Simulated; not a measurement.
The system is TiSe.

```
CELL_PARAMETERS angstrom
4.17836 0.00000 0.00000
0.00000 4.17836 0.00000
0.00000 0.00000 5.98442
ATOMIC_POSITIONS crystal
Se 0.00000 0.50000 0.76056
Se 0.50000 0.00000 0.23944
Ti 0.00000 0.00000 0.00000
Ti 0.50000 0.50000 0.00000
```

The cell comes from a database or a generator and needn't be the stable form of this composition.

- Program: an electronic-structure code
- Task: single point
- Functional: PBEsol
- Potentials or basis: built-in PAW
- Cutoff: 420 eV (not typed: the program's choice for these potentials)
- k mesh: 7 × 7 × 5
- Occupations: fermi-dirac, width 0.05 eV
- Spin: no spin polarisation

On this cell: pressure -2.8 GPa; largest force 0.344 eV/Å; band gap on the k mesh none (metal or under the smearing width).

The same run follows on a disturbed copy (atoms moved at random, drawn with an rms of 0.05 Å):

```
CELL_PARAMETERS angstrom
4.17836 0.00000 0.00000
0.00000 4.17836 0.00000
0.00000 0.00000 5.98442
ATOMIC_POSITIONS crystal
Se 0.00299 0.50395 0.76098
Se 0.49274 0.99525 0.23695
Ti 0.99838 0.99981 0.00386
Ti 0.50082 0.50299 0.00570
```

**Question.** What changes?

**Answer.** The energy (extrapolated to zero smearing) moves by +3.4 meV/atom; pressure -2.5 GPa; largest force 0.563 eV/Å; band gap on the k mesh none (metal or under the smearing width).

Forces on the atoms (eV/Å):
```
Se  -0.079 -0.123  0.543
Se   0.214  0.283  0.036
Ti  -0.143  0.144 -0.250
Ti   0.007 -0.303 -0.329
```

Stress tensor (GPa, compression positive):
```
-2.95 -0.02  0.63
-0.02 -2.59  0.87
 0.63  0.87 -1.90
```

Caveats: the PAW data sets come from PBE, with cores solved anew for the run's functional, which leaves a small shift of forces and pressure; this functional lacks dispersion, which binds the layers, so the pressure and a relaxed spacing across them are unreliable (some runs).

Run times: of two timed runs behind this (PBEsol single point; inputs of 4 atoms), the shorter took 6 s of wall time and the longer 26 s, on one thread of Intel Xeon at 2.3 GHz. Launch command: `dft run input.yaml --threads 1 --pin off --max-ram 3584MiB --backend cpu --events-out ev --progress --plain --runs-dir out`. The hosts were shared, and the program was a development build.
